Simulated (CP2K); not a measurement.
# One shape, several levels: CH7AlOSi (SMILES [CH3][AlH][O][SiH3])

We compute a comparison of 4 runs (B3LYP/6-31G*, PBE/TZV2P-MOLOPT-PBE-GTH, PBE0/TZV2P-MOLOPT-PBE0-GTH, revPBE-D3(BJ)/TZV2P-MOLOPT-PBE-GTH) of CH7AlOSi. 

The results are computed with CP2K 2026.2.

6 further runs of the same task are left out: 3 that didn't finish, 3 set aside as unsound or not needed.

## (1) The structure to begin with

CH7AlOSi: 11 atoms, total charge 0, spin state singlet. As SMILES, `[CH3][AlH][O][SiH3]`. The shape is that of a PBE0-D4/def2-TZVP optimisation. This is one conformer, not always the lowest.

Bond lengths: C1–Al2 1.942 Å, Al2–O3 1.688 Å, O3–Si4 1.621 Å, C1–H5 1.093 Å, C1–H6 1.096 Å, C1–H7 1.094 Å, Al2–H8 1.582 Å, Si4–H9 1.488 Å, Si4–H10 1.489 Å, Si4–H11 1.488 Å. Some angles: C1–Al2–O3 119.8°, Al2–O3–Si4 169.7°, C1–Al2–H8 124.0°, O3–Al2–H8 116.2°, Al2–C1–H5 112.4°, Al2–C1–H6 110.3°, Al2–C1–H7 111.7°, O3–Si4–H9 110.1°, O3–Si4–H10 110.8°, O3–Si4–H11 110.2°.

## (2) A single-point energy at B3LYP/6-31G(d) (spherical functions) (run 1)

File run.inp:

```
&FORCE_EVAL
  METHOD QS
  &DFT
    BASIS_SET_FILE_NAME ./6_31gs.basis
    POTENTIAL_FILE_NAME POTENTIAL
    &QS
      METHOD GAPW
      EPS_DEFAULT 1.0E-10
    &END QS
    &MGRID
      CUTOFF 280
      REL_CUTOFF 50
      NGRIDS 4
    &END MGRID
    # cluster boundary conditions
    &POISSON
      PERIODIC NONE
      POISSON_SOLVER MULTIPOLE
    &END POISSON
    # self-consistent field
    &SCF
      SCF_GUESS ATOMIC
      EPS_SCF 1.0E-07
      MAX_SCF 80
      ADDED_MOS 10
      &DIAGONALIZATION
        ALGORITHM STANDARD
      &END DIAGONALIZATION
      &MIXING
        METHOD DIRECT_P_MIXING
        ALPHA 0.4
      &END MIXING
    &END SCF
    # exchange and correlation
    &XC
      &XC_FUNCTIONAL
        &HYB_GGA_XC_B3LYP
        &END HYB_GGA_XC_B3LYP
      &END XC_FUNCTIONAL
      # exact exchange
      &HF
        FRACTION 0.2
        &SCREENING
          EPS_SCHWARZ 1.0E-10
        &END SCREENING
        &MEMORY
          MAX_MEMORY 1050
        &END MEMORY
      &END HF
    &END XC
    &PRINT
      &MOMENTS
        PERIODIC F
        REFERENCE COM
        MAX_MOMENT 1
      &END MOMENTS
      &MO ON
        ENERGIES T
        OCCUPATION_NUMBERS T
        NDIGITS 6
        &EACH
          QS_SCF 0
        &END EACH
        ADD_LAST NUMERIC
      &END MO
      &LOWDIN ON
      &END LOWDIN
      &HIRSHFELD OFF
      &END HIRSHFELD
    &END PRINT
  &END DFT
  &SUBSYS
    &CELL
      ABC 12.3 12 9.6
      PERIODIC NONE
    &END CELL
    &COORD
      C     -1.516100     1.536800    -0.427400
      Al    -1.148200    -0.171900     0.419400
      O      0.407500    -0.823300     0.350400
      Si     1.960700    -1.220800     0.113400
      H     -0.796600     1.774200    -1.214900
      H     -1.467000     2.345400     0.310900
      H     -2.521600     1.566500    -0.857000
      H     -2.226500    -1.018100     1.209700
      H      2.731500    -1.046600     1.374000
      H      2.573500    -0.359900    -0.936300
      H      2.068100    -2.639400    -0.321500
    &END COORD
    &TOPOLOGY
      &CENTER_COORDINATES
      &END CENTER_COORDINATES
    &END TOPOLOGY
    &KIND C
      BASIS_SET 6-31Gs
      POTENTIAL ALL
      LEBEDEV_GRID 194
      RADIAL_GRID 100
    &END KIND
    &KIND Al
      BASIS_SET 6-31Gs
      POTENTIAL ALL
      LEBEDEV_GRID 194
      RADIAL_GRID 100
    &END KIND
    &KIND O
      BASIS_SET 6-31Gs
      POTENTIAL ALL
      LEBEDEV_GRID 194
      RADIAL_GRID 100
    &END KIND
    &KIND Si
      BASIS_SET 6-31Gs
      POTENTIAL ALL
      LEBEDEV_GRID 194
      RADIAL_GRID 100
    &END KIND
    &KIND H
      BASIS_SET 6-31Gs
      POTENTIAL ALL
      LEBEDEV_GRID 194
      RADIAL_GRID 100
    &END KIND
  &END SUBSYS
&END FORCE_EVAL
&GLOBAL
  PROJECT_NAME run
  RUN_TYPE ENERGY
  PRINT_LEVEL MEDIUM
&END GLOBAL
```

Launch:

```
$ OMP_NUM_THREADS=1 cp2k.psmp -i run.inp -o run.out
```

The program printed:

```text
CP2K| version string:                                       CP2K version 2026.2
[...]
 GLOBAL| Method name                                                        CP2K
[...]
 GLOBAL| Run type                                                         ENERGY
[...]
 DFT| Spin restricted Kohn-Sham (RKS) calculation                            RKS
 DFT| Multiplicity                                                             1
[...]
 DFT| Charge                                                                   0
[...]
 FUNCTIONAL| HYB_GGA_XC_B3LYP:
[...]
 QS| Method:                                                                GAPW
[...]
 QS| Density cutoff [a.u.]:                                                140.0
[...]
 QS| Relative density cutoff [a.u.]:                                        25.0
[...]
                             - Atoms:                                         11
[...]
                             - Spherical basis functions:                     78
[...]
 Number of electrons:                                                         48
[...]
     1 P_Mix/Diag. 0.40E+00    8.3     0.59055722      -649.7954986982 -6.50E+02
[...]
    14 DIIS/Diag.  0.38E-07    2.1     0.00000002      -649.5541180072 -5.68E-13
  *** SCF run converged in    14 steps ***
[...]
  Overlap energy of the core charge distribution:               0.00000252294620
  Self energy of the core charge distribution:               -343.49885804770065
  Core Hamiltonian energy:                                   -304.78822980938907
  Hartree energy:                                              98.71488103567688
  Exchange-correlation energy:                                -15.07349464301361
  Hartree-Fock Exchange energy:                               -10.90598445029563
[...]
                     Mulliken Population Analysis
 #  Atom  Element  Kind  Atomic population                           Net charge
       1     C        1          6.710932                             -0.710932
       2     Al       2         12.312068                              0.687932
       3     O        3          8.642213                             -0.642213
       4     Si       4         13.422216                              0.577784
       5     H        5          0.828060                              0.171940
       6     H        5          0.833652                              0.166348
       7     H        5          0.831852                              0.168148
       8     H        5          1.111607                             -0.111607
       9     H        5          1.101281                             -0.101281
      10     H        5          1.106080                             -0.106080
      11     H        5          1.100039                             -0.100039
 # Total charge                             48.000000                 -0.000000
[...]
  Dipole moment [Debye]
    X= -0.4650267E+00 Y=  0.8960761E+00 Z= -0.3703637E+00  Total=      1.0753472
 ENERGY| Total FORCE_EVAL ( QS ) energy [hartree]           -649.554118007197644
[...]
```

Run time: 37 s. Hardware: 1 thread of Arm Neoverse V1, shared host; peak memory 0.74 GiB.

## (3) A single-point energy at PBE/TZV2P-MOLOPT-PBE-GTH (core potential) (run 2)

File job.inp:

```
&GLOBAL
  PROJECT_NAME job
  RUN_TYPE ENERGY
  PRINT_LEVEL MEDIUM
&END
&FORCE_EVAL
  METHOD QS
  &DFT
    BASIS_SET_FILE_NAME BASIS_MOLOPT_UZH
    POTENTIAL_FILE_NAME POTENTIAL_UZH
    &QS
      METHOD GPW
      EPS_DEFAULT 1.0E-10
    &END
    &MGRID
      CUTOFF 400
      REL_CUTOFF 50
      NGRIDS 4
    &END
    &POISSON
      PERIODIC NONE
      POISSON_SOLVER MULTIPOLE
    &END
    &SCF
      SCF_GUESS ATOMIC
      EPS_SCF 1.0E-06
      MAX_SCF 100
      ADDED_MOS 3
      &DIAGONALIZATION
        ALGORITHM STANDARD
      &END
      &MIXING
        METHOD PULAY_MIXING
        ALPHA 0.3
        NBUFFER 8
      &END
    &END
    &XC
      &XC_FUNCTIONAL PBE
      &END
    &END
    &PRINT
      &MOMENTS
        PERIODIC F
        REFERENCE COM
        MAX_MOMENT 1
      &END
      &MO ON
        ENERGIES T
        OCCUPATION_NUMBERS T
        NDIGITS 6
        &EACH
          QS_SCF 0
        &END
        ADD_LAST NUMERIC
      &END
      &HIRSHFELD OFF
      &END
    &END
  &END
  &SUBSYS
    &CELL
      ABC 12.3 12 9.6
      PERIODIC NONE
    &END
    &COORD
      C     -1.516100     1.536800    -0.427400
      Al    -1.148200    -0.171900     0.419400
      O      0.407500    -0.823300     0.350400
      Si     1.960700    -1.220800     0.113400
      H     -0.796600     1.774200    -1.214900
      H     -1.467000     2.345400     0.310900
      H     -2.521600     1.566500    -0.857000
      H     -2.226500    -1.018100     1.209700
      H      2.731500    -1.046600     1.374000
      H      2.573500    -0.359900    -0.936300
      H      2.068100    -2.639400    -0.321500
    &END
    &TOPOLOGY
      &CENTER_COORDINATES
      &END
    &END
    &KIND C
      BASIS_SET TZV2P-MOLOPT-PBE-GTH-q4
      POTENTIAL GTH-PBE-q4
    &END
    &KIND Al
      BASIS_SET TZV2P-MOLOPT-PBE-GTH-q3
      POTENTIAL GTH-PBE-q3
    &END
    &KIND O
      BASIS_SET TZV2P-MOLOPT-PBE-GTH-q6
      POTENTIAL GTH-PBE-q6
    &END
    &KIND Si
      BASIS_SET TZV2P-MOLOPT-PBE-GTH-q4
      POTENTIAL GTH-PBE-q4
    &END
    &KIND H
      BASIS_SET TZV2P-MOLOPT-PBE-GTH-q1
      POTENTIAL GTH-PBE-q1
    &END
  &END
&END
```

Launch:

```
$ OMP_NUM_THREADS=1 cp2k.psmp -i job.inp > job.out 2>&1
```

The program printed, cut to the lines that bear on the results:

```text
CP2K| version string:                                       CP2K version 2026.2
[...]
 GLOBAL| Method name                                                        CP2K
[...]
 GLOBAL| Run type                                                         ENERGY
[...]
 DFT| Spin restricted Kohn-Sham (RKS) calculation                            RKS
 DFT| Multiplicity                                                             1
[...]
 DFT| Charge                                                                   0
[...]
 FUNCTIONAL| PBE:
 QS| Method:                                                                 GPW
[...]
 QS| Density cutoff [a.u.]:                                                200.0
[...]
 QS| Relative density cutoff [a.u.]:                                        25.0
[...]
                             - Atoms:                                         11
[...]
                             - Spherical basis functions:                    214
[...]
 Number of electrons:                                                         24
[...]
     1 NoMix/Diag. 0.30E+00    1.9     1.60512294       -31.2117271371 -3.12E+01
[...]
    19 Pulay/Diag. 0.30E+00    2.2     0.00000075       -31.9059134003  2.19E-06
  *** SCF run converged in    19 steps ***
[...]
  Overlap energy of the core charge distribution:               0.00000090041725
  Self energy of the core charge distribution:                -80.61767737420948
  Core Hamiltonian energy:                                     23.04583202231795
  Hartree energy:                                              35.45121738030864
  Exchange-correlation energy:                                 -9.78528632909602
  Total energy:                                               -31.90591340026167
[...]
                     Mulliken Population Analysis
 #  Atom  Element  Kind  Atomic population                           Net charge
       1     C        1          4.120417                             -0.120417
       2     Al       2          2.292306                              0.707694
       3     O        3          6.678308                             -0.678308
       4     Si       4          3.460099                              0.539901
[...]
  Dipole moment [Debye]
    X= -0.6607918E+00 Y=  0.9410189E+00 Z= -0.3518056E+00  Total=      1.2024681
 ENERGY| Total FORCE_EVAL ( QS ) energy [hartree]            -31.905913400261667
[...]
```

Run time: 44 s. Hardware: 1 thread of Arm Neoverse V1, shared host; peak memory 1.8 GiB.

[end of part 1 of 2]
